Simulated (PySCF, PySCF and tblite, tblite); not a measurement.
# C5H12O2: conformers and averaged spectra, part 2 of 4

PySCF and tblite. Atoms count from 0.

### Step 5. GFN2-xTB relaxation, conformer 7

What the job is given:

```
{"job": {"xc": "GFN2-xTB", "basis": "xTB", "kind": "relax"}, "charge": 0, "multiplicity": 1}
C      1.752100     0.962000     1.323700
O      1.195200     1.167700     0.016500
C      0.911500    -0.068900    -0.648200
C     -0.470700    -0.634900    -0.256400
C     -0.552500    -2.115800    -0.635400
O     -1.566700     0.007000    -0.921000
C     -1.740900     1.368400    -0.541100
H      1.046700     0.436600     1.974200
H      2.693400     0.413400     1.264800
H      1.936700     1.944600     1.769900
H      0.895500     0.164000    -1.724200
H      1.707900    -0.785000    -0.466100
H     -0.639300    -0.559800     0.842200
H     -0.431900    -2.237200    -1.728300
H      0.215400    -2.696900    -0.136100
H     -1.534900    -2.525300    -0.369700
H     -1.735500     1.478800     0.554400
H     -2.715300     1.690100    -0.913500
H     -0.976400     2.000800    -0.987500
```

The log of the run:

```text
step      E/eV     max force
  0    -678.54680    1.147
  1    -678.59744    0.284
  2    -678.60747    0.243
  3    -678.61456    0.187
  4    -678.62119    0.168
  5    -678.62514    0.129
  6    -678.62729    0.103
  7    -678.62826    0.078
  8    -678.62880    0.051
  9    -678.62915    0.053
 10    -678.62944    0.056
 11    -678.62973    0.049
 12    -678.63008    0.055
 13    -678.63051    0.057
 14    -678.63094    0.048
 15    -678.63128    0.039
 16    -678.63128    0.039
 17    -678.63143    0.032
 18    -678.63178    0.034
 19    -678.63190    0.036
 20    -678.63214    0.031
 21    -678.63229    0.030
 22    -678.63247    0.034
 23    -678.63264    0.035
 24    -678.63285    0.040
 25    -678.63309    0.036
 26    -678.63339    0.041
 27    -678.63376    0.051
 28    -678.63421    0.057
 29    -678.63472    0.064
 30    -678.63528    0.072
 31    -678.63589    0.067
 32    -678.63650    0.060
 33    -678.63704    0.059
 34    -678.63747    0.043
 35    -678.63781    0.043
 36    -678.63813    0.048
 37    -678.63842    0.050
 38    -678.63864    0.041
 39    -678.63877    0.025
 40    -678.63887    0.024
 41    -678.63900    0.044
 42    -678.63917    0.058
 43    -678.63937    0.056
 44    -678.63958    0.040
 45    -678.63976    0.032
 46    -678.63993    0.041
 47    -678.64010    0.049
 48    -678.64027    0.040
 49    -678.64044    0.031
 50    -678.64058    0.024
 51    -678.64067    0.024
 52    -678.64077    0.021
 53    -678.64086    0.025
 54    -678.64096    0.025
 55    -678.64106    0.024
 56    -678.64114    0.020
 57    -678.64119    0.014
 58    -678.64124    0.019
 59    -678.64130    0.019
 60    -678.64137    0.020
 61    -678.64141    0.013
 62    -678.64144    0.010
 63    -678.64146    0.012
 64    -678.64148    0.014
 65    -678.64152    0.014
 66    -678.64154    0.011
 67    -678.64157    0.012
 68    -678.64159    0.013
 69    -678.64161    0.010
 70    -678.64163    0.007
 71    -678.64163    0.005
 72    -678.64164    0.005
 73    -678.64164    0.005
 74    -678.64165    0.005
 75    -678.64165    0.005
 76    -678.64165    0.003
```

Relaxing gained 0.095 eV and moved the atoms by 0.13 Å on average (rms).

GFN2-xTB relaxation, conformer 8:

What the job is given:

```
{"job": {"xc": "GFN2-xTB", "basis": "xTB", "kind": "relax"}, "charge": 0, "multiplicity": 1}
C      2.765400     0.461900     0.009400
O      1.725700     0.119600    -0.918800
C      0.462900     0.643300    -0.546800
C     -0.267400    -0.178600     0.518000
C     -0.493200    -1.634600     0.096800
O     -1.477800     0.435800     0.987900
C     -2.517900     0.568700     0.034900
H      2.575900     0.030300     0.997800
H      3.707700     0.064100    -0.366600
H      2.842400     1.551100     0.096700
H      0.540800     1.693200    -0.240700
H     -0.146900     0.652100    -1.466800
H      0.374300    -0.229000     1.420200
H     -1.078300    -2.173400     0.834500
H     -1.043900    -1.676900    -0.854700
H      0.456900    -2.154900    -0.034400
H     -2.857400    -0.408300    -0.310100
H     -2.215600     1.186400    -0.803300
H     -3.363400     1.058600     0.538500
```

The log of the run:

```text
step      E/eV     max force
  0    -678.53748    1.025
  1    -678.57682    0.325
  2    -678.58809    0.288
  3    -678.60414    0.288
  4    -678.61235    0.274
  5    -678.61785    0.132
  6    -678.61986    0.100
  7    -678.62098    0.074
  8    -678.62166    0.057
  9    -678.62214    0.041
 10    -678.62252    0.043
 11    -678.62297    0.052
 12    -678.62350    0.053
 13    -678.62399    0.048
 14    -678.62436    0.040
 15    -678.62436    0.040
 16    -678.62451    0.031
 17    -678.62487    0.034
 18    -678.62495    0.031
 19    -678.62516    0.028
 20    -678.62527    0.029
 21    -678.62539    0.032
 22    -678.62551    0.035
 23    -678.62565    0.032
 24    -678.62579    0.026
 25    -678.62593    0.025
 26    -678.62607    0.031
 27    -678.62622    0.034
 28    -678.62638    0.031
 29    -678.62653    0.032
 30    -678.62666    0.022
 31    -678.62675    0.020
 32    -678.62681    0.022
 33    -678.62688    0.026
 34    -678.62696    0.028
 35    -678.62706    0.026
 36    -678.62717    0.026
 37    -678.62728    0.029
 38    -678.62739    0.023
 39    -678.62753    0.030
 40    -678.62769    0.034
 41    -678.62787    0.034
 42    -678.62803    0.033
 43    -678.62819    0.029
 44    -678.62832    0.028
 45    -678.62843    0.021
 46    -678.62850    0.019
 47    -678.62855    0.017
 48    -678.62861    0.019
 49    -678.62868    0.017
 50    -678.62874    0.018
 51    -678.62878    0.019
 52    -678.62882    0.015
 53    -678.62886    0.013
 54    -678.62889    0.011
 55    -678.62891    0.009
 56    -678.62893    0.015
 57    -678.62897    0.018
 58    -678.62901    0.018
 59    -678.62906    0.014
 60    -678.62910    0.014
 61    -678.62913    0.013
 62    -678.62918    0.019
 63    -678.62924    0.020
 64    -678.62929    0.014
 65    -678.62933    0.013
 66    -678.62936    0.012
 67    -678.62939    0.012
 68    -678.62942    0.011
 69    -678.62944    0.011
 70    -678.62946    0.011
 71    -678.62948    0.012
 72    -678.62951    0.013
 73    -678.62955    0.012
 74    -678.62959    0.010
 75    -678.62960    0.007
 76    -678.62961    0.006
 77    -678.62962    0.005
 78    -678.62962    0.005
 79    -678.62963    0.005
 80    -678.62963    0.005
 81    -678.62964    0.004
 82    -678.62964    0.004
```

Relaxing gained 0.092 eV and moved the atoms by 0.09 Å on average (rms).

### Step 6. GFN2-xTB relaxation, conformer 9

What the job is given:

```
{"job": {"xc": "GFN2-xTB", "basis": "xTB", "kind": "relax"}, "charge": 0, "multiplicity": 1}
C     -2.817000    -0.325400    -0.835900
O     -1.828500     0.357200    -0.096200
C     -0.627100    -0.436700     0.036200
C      0.405300     0.315300     0.877400
C      0.829700     1.637200     0.273800
O      1.525000    -0.518700     1.219400
C      2.360400    -0.914700     0.138000
H     -3.105100    -1.250300    -0.334500
H     -3.699800     0.321300    -0.894300
H     -2.476600    -0.529100    -1.845700
H     -0.875800    -1.398000     0.499500
H     -0.244400    -0.639800    -0.967000
H     -0.074900     0.552800     1.854200
H      1.638700     2.095800     0.850100
H      1.205000     1.513200    -0.750600
H     -0.011600     2.340700     0.233700
H      1.802700    -1.498200    -0.591000
H      3.150600    -1.560800     0.545000
H      2.833800    -0.052400    -0.327500
```

The log of the run:

```text
step      E/eV     max force
  0    -678.52207    1.039
  1    -678.56751    0.300
  2    -678.57603    0.289
  3    -678.58769    0.349
  4    -678.59617    0.288
  5    -678.60029    0.108
  6    -678.60207    0.077
  7    -678.60337    0.086
  8    -678.60433    0.063
  9    -678.60494    0.054
 10    -678.60544    0.051
 11    -678.60610    0.083
 12    -678.60698    0.083
 13    -678.60787    0.070
 14    -678.60855    0.061
 15    -678.60910    0.061
 16    -678.60974    0.063
 17    -678.61058    0.073
 18    -678.61144    0.060
 19    -678.61209    0.056
 20    -678.61261    0.061
 21    -678.61318    0.058
 22    -678.61374    0.055
 23    -678.61410    0.037
 24    -678.61410    0.037
 25    -678.61422    0.028
 26    -678.61443    0.023
 27    -678.61451    0.026
 28    -678.61472    0.029
 29    -678.61485    0.029
 30    -678.61502    0.029
 31    -678.61519    0.029
 32    -678.61536    0.028
 33    -678.61549    0.023
 34    -678.61560    0.024
 35    -678.61572    0.027
 36    -678.61585    0.024
 37    -678.61596    0.023
 38    -678.61605    0.022
 39    -678.61615    0.026
 40    -678.61626    0.030
 41    -678.61640    0.029
 42    -678.61654    0.029
 43    -678.61669    0.037
 44    -678.61685    0.034
 45    -678.61701    0.027
 46    -678.61714    0.028
 47    -678.61726    0.037
 48    -678.61739    0.041
 49    -678.61757    0.034
 50    -678.61775    0.030
 51    -678.61791    0.025
 52    -678.61803    0.022
 53    -678.61812    0.022
 54    -678.61820    0.020
 55    -678.61827    0.018
 56    -678.61832    0.017
 57    -678.61836    0.015
 58    -678.61841    0.013
 59    -678.61844    0.013
 60    -678.61847    0.012
 61    -678.61850    0.012
 62    -678.61853    0.012
 63    -678.61856    0.015
 64    -678.61860    0.018
 65    -678.61863    0.018
 66    -678.61868    0.016
 67    -678.61873    0.016
 68    -678.61879    0.017
 69    -678.61885    0.016
 70    -678.61891    0.019
 71    -678.61897    0.020
 72    -678.61904    0.023
 73    -678.61910    0.021
 74    -678.61914    0.015
 75    -678.61916    0.013
 76    -678.61919    0.012
 77    -678.61921    0.013
 78    -678.61923    0.011
 79    -678.61926    0.014
 80    -678.61928    0.013
 81    -678.61931    0.015
 82    -678.61933    0.016
 83    -678.61935    0.014
 84    -678.61938    0.014
 85    -678.61941    0.014
 86    -678.61943    0.011
 87    -678.61946    0.011
 88    -678.61948    0.014
 89    -678.61949    0.014
 90    -678.61951    0.009
 91    -678.61952    0.006
 92    -678.61953    0.006
 93    -678.61955    0.008
 94    -678.61955    0.006
 95    -678.61956    0.005
 96    -678.61956    0.004
 97    -678.61957    0.004
```

Relaxing gained 0.097 eV and moved the atoms by 0.12 Å on average (rms).

GFN2-xTB relaxation, conformer 10:

What the job is given:

```
{"job": {"xc": "GFN2-xTB", "basis": "xTB", "kind": "relax"}, "charge": 0, "multiplicity": 1}
C      2.903600    -0.953000     0.299700
O      1.534800    -0.940900    -0.135000
C      0.967900     0.358000    -0.017600
C     -0.533600     0.288400    -0.390400
C     -1.097900     1.675300    -0.618100
O     -1.236000    -0.313300     0.722400
C     -2.385800    -1.033300     0.321600
H      3.498800    -0.265800    -0.310200
H      2.971500    -0.669500     1.356000
H      3.284600    -1.964600     0.189500
H      1.079300     0.727500     1.003100
H      1.481800     1.022900    -0.713400
H     -0.656400    -0.341100    -1.267200
H     -0.563000     2.181300    -1.442000
H     -2.162000     1.640300    -0.884600
H     -1.023700     2.293200     0.290300
H     -2.105800    -1.871000    -0.317300
H     -3.100700    -0.391400    -0.188600
H     -2.867400    -1.433800     1.228100
```

The log of the run:

```text
step      E/eV     max force
  0    -678.48809    1.293
  1    -678.54415    0.255
  2    -678.55035    0.225
  3    -678.55578    0.177
  4    -678.56089    0.188
  5    -678.56396    0.131
  6    -678.56582    0.100
  7    -678.56725    0.080
  8    -678.56858    0.083
  9    -678.56959    0.088
 10    -678.57033    0.089
 11    -678.57106    0.086
 12    -678.57197    0.081
 13    -678.57288    0.070
 14    -678.57345    0.047
 15    -678.57373    0.036
 16    -678.57373    0.036
 17    -678.57385    0.032
 18    -678.57433    0.030
 19    -678.57444    0.028
 20    -678.57474    0.040
 21    -678.57500    0.045
 22    -678.57538    0.048
 23    -678.57570    0.042
 24    -678.57602    0.039
 25    -678.57637    0.045
 26    -678.57676    0.053
 27    -678.57711    0.041
 28    -678.57740    0.037
 29    -678.57769    0.045
 30    -678.57805    0.061
 31    -678.57848    0.062
 32    -678.57887    0.049
 33    -678.57915    0.044
 34    -678.57939    0.039
 35    -678.57964    0.039
 36    -678.57990    0.039
 37    -678.58009    0.036
 38    -678.58020    0.022
 39    -678.58028    0.019
 40    -678.58035    0.018
 41    -678.58040    0.021
 42    -678.58045    0.016
 43    -678.58050    0.016
 44    -678.58054    0.015
 45    -678.58058    0.016
 46    -678.58064    0.018
 47    -678.58069    0.023
 48    -678.58076    0.023
 49    -678.58083    0.027
 50    -678.58088    0.024
 51    -678.58093    0.017
 52    -678.58098    0.016
 53    -678.58102    0.017
 54    -678.58108    0.017
 55    -678.58115    0.019
 56    -678.58121    0.017
 57    -678.58127    0.017
 58    -678.58133    0.019
 59    -678.58139    0.026
 60    -678.58146    0.026
 61    -678.58152    0.020
 62    -678.58155    0.018
 63    -678.58158    0.015
 64    -678.58162    0.022
 65    -678.58168    0.022
 66    -678.58174    0.016
 67    -678.58179    0.017
 68    -678.58184    0.015
 69    -678.58187    0.018
 70    -678.58191    0.013
 71    -678.58194    0.011
 72    -678.58196    0.011
 73    -678.58198    0.011
 74    -678.58200    0.010
 75    -678.58202    0.011
 76    -678.58204    0.012
 77    -678.58207    0.012
 78    -678.58211    0.017
 79    -678.58215    0.018
 80    -678.58222    0.021
 81    -678.58230    0.022
 82    -678.58237    0.017
 83    -678.58241    0.014
 84    -678.58244    0.012
 85    -678.58246    0.011
 86    -678.58247    0.009
 87    -678.58249    0.007
 88    -678.58250    0.006
 89    -678.58251    0.006
 90    -678.58252    0.006
 91    -678.58253    0.007
 92    -678.58253    0.006
 93    -678.58254    0.005
 94    -678.58254    0.005
 95    -678.58255    0.006
 96    -678.58255    0.005
 97    -678.58256    0.004
 98    -678.58256    0.004
```

Gain 0.094 eV; displacement 0.12 Å root mean square.

### Step 7. Shieldings, conformer 1: PBE0/pcSseg-1

What the job is given:

```
{"job": {"xc": "PBE0", "basis": "pcSseg-1", "kind": "nmr", "pop": true}, "charge": 0, "multiplicity": 1}
C      2.586149    -0.767568    -0.342006
O      1.210859    -0.574516    -0.541414
C      0.662779     0.403583     0.313778
C     -0.831821     0.589985     0.001873
C     -1.302363     1.980404     0.417510
O     -1.640141    -0.338952     0.693327
C     -1.572518    -1.654450     0.199971
H      2.797308    -1.120630     0.675572
H      2.902981    -1.520788    -1.060445
H      3.146107     0.160838    -0.512972
H      0.777311     0.104108     1.366809
H      1.190611     1.358639     0.168377
H     -0.961296     0.452950    -1.084152
H     -2.371488     2.064316     0.245958
H     -1.111177     2.130747     1.476556
H     -0.786534     2.745066    -0.155701
H     -0.565119    -2.070559     0.285358
H     -1.876321    -1.694050    -0.853201
H     -2.265132    -2.239872     0.802212
```

The log of the run:

```text
coarse grid: 15048 points
cycle   1  E = -347.5623056565  dE =  6.994e-01  |g| = 7.284e-01  |ddm| = 3.548e+00
cycle   2  E = -347.4585011688  dE =  1.038e-01  |g| = 1.061e+00  |ddm| = 1.523e+00
cycle   3  E = -347.6621883036  dE = -2.037e-01  |g| = 8.907e-02  |ddm| = 9.871e-01
cycle   4  E = -347.6635029432  dE = -1.315e-03  |g| = 3.370e-02  |ddm| = 7.143e-02
cycle   5  E = -347.6637702088  dE = -2.673e-04  |g| = 5.132e-03  |ddm| = 2.718e-02
cycle   6  E = -347.6637755834  dE = -5.375e-06  |g| = 1.093e-03  |ddm| = 3.920e-03
final grid: 142920 points
cycle   7  E = -347.7275208873  dE = -3.606e-05  |g| = 1.415e-02  |ddm| = 2.818e-02
cycle   8  E = -347.7274860935  dE =  3.479e-05  |g| = 2.006e-02  |ddm| = 1.991e-02
cycle   9  E = -347.7275583116  dE = -7.222e-05  |g| = 1.646e-03  |ddm| = 1.243e-02
cycle  10  E = -347.7275589118  dE = -6.002e-07  |g| = 1.073e-04  |ddm| = 1.553e-03
cycle  11  E = -347.7275589142  dE = -2.402e-09  |g| = 4.375e-05  |ddm| = 1.523e-04
cycle  12  E = -347.7275589146  dE = -3.873e-10  |g| = 1.709e-05  |ddm| = 4.727e-05
converged SCF energy = -347.7275589146

GIAO shielding tensors (ppm)
atom      isotropic    diamagn.    paramagn.     s11        s22        s33       span
  0 C      125.680     243.221    -117.541     95.234     97.969    183.837     88.603
  1 O      305.200     399.272     -94.072    272.803    311.860    330.938     58.135
  2 C      100.276     249.389    -149.113     68.156     87.828    144.843     76.687
  3 C      105.685     245.439    -139.754     88.095     91.349    137.610     49.515
  4 C      165.453     247.127     -81.674    142.118    167.334    186.908     44.790
  5 O      282.687     395.996    -113.310    239.138    273.817    335.105     95.967
  6 C      126.155     245.991    -119.836     95.756    102.956    179.753     83.996
  7 H       28.351      28.963      -0.612     24.432     26.209     34.414      9.982
  8 H       27.819      28.509      -0.690     23.801     25.262     34.394     10.594
  9 H       28.558      28.788      -0.230     24.817     26.272     34.584      9.767
 10 H       28.197      33.043      -4.847     25.920     28.086     30.584      4.664
 11 H       28.381      33.335      -4.954     24.061     29.378     31.704      7.643
 12 H       28.177      33.132      -4.955     26.380     27.721     30.431      4.051
 13 H       30.419      29.069       1.349     26.173     28.301     36.782     10.609
 14 H       30.585      29.975       0.610     27.155     29.005     35.594      8.439
 15 H       30.899      29.852       1.047     26.629     28.774     37.294     10.665
 16 H       27.718      31.706      -3.988     22.495     28.092     32.567     10.072
 17 H       28.469      30.404      -1.935     24.884     26.229     34.293      9.409
 18 H       28.064      29.013      -0.950     24.046     25.700     34.445     10.399
```

Run time: 28 s. Hardware: 1 thread of Intel Xeon Platinum 8488C, shared host; peak memory 0.87 GiB.

This run: HOMO -7.03 eV, LUMO 1.55 eV; dipole 1.61 D.

Orbitals, density, ELF and potential are computed afterwards from the orbital file.

Frontier orbitals at PBE0/pcSseg-1, with the share of their density that lies nearest to each atom:

```tsv
orbital	energy (eV)	lies on
HOMO	-7.03	O5 49 %; O1 14 %; H16 7 %
LUMO	1.55	H7, H9, H11 about 16 % each; H8, H10 about 10 % each
```

ELF in a plane through or near 8 of the atoms.

Ten even steps from '0' (0.00) to '9' (1.00):
```
0000000000000000000000000000
0000000000000000000000000000
0000000000000000000000000000
0000000000000000000000000000
0000000000001000564100000000
0000002200189801887300000000
0000089980299910686455300000
0000189991089921527799930000
0000038973143286895899930000
0000024237686492251136400000
0000367437785354763100000000
0000467523883004778730000000
0000123101310345776520000000
0000000000018993041000000000
0000000000069972674000000000
0000000000015513787200000000
0000000000000001453000000000
0000000000000000000000000000
0000000000000000000000000000
0000000000000000000000000000
```
The map spans 12.0 Å across and 10.9 Å up, centred on the molecule. Atoms in the plane (x, y in Å): C0 (-2.7, 0.2), C2 (-0.5, 0.6), C3 (1.0, 0.3), C4 (1.9, 1.4), C6 (0.9, -2.1), H9 (-2.9, 1.2), H11 (-0.6, 1.7), H13 (2.9, 1.1).

log10 of the density (e/Å³) in the same plane.

Ten even steps from ' ' (-4.0) to '@' (1.6):
```
                                                        
                                                        
                                                        
                      ........::::::::::....            
            ........::::----::--======----::..          
        ..::----------==++======++****++==--::..        
      ..::==++++++====******++++**####**++++--::..      
      ::--++**##**++++**####**++**%%@@####**==--..      
    ..::==++**####******################****==--..      
    ..--==++##@@%%############%%%%##**++++==--::..      
    ..--==++##############****######**++==--::..        
    ..--==++************++++++**##%%##++==--..          
      ::--==========++++++++****####**++==::            
        ..::::::::::--==++**##%%##**++==--..            
                  ..::==++****####**++==::..            
                    ..--====++++****++--::..            
                      ..::::--======----..              
                          ..::::::::::..                
                                                        
                                                        
```
The map spans 12.0 Å across and 10.9 Å up, centred on the molecule. Atoms in the plane (x, y in Å): C0 (-2.7, 0.2), C2 (-0.5, 0.6), C3 (1.0, 0.3), C4 (1.9, 1.4), C6 (0.9, -2.1), H9 (-2.9, 1.2), H11 (-0.6, 1.7), H13 (2.9, 1.1).

On the surface of density 0.002 e/bohr³ the electrostatic potential runs from -1.52 V near O5 to 0.70 V near H8.

(Continued in part 3 of 4.)
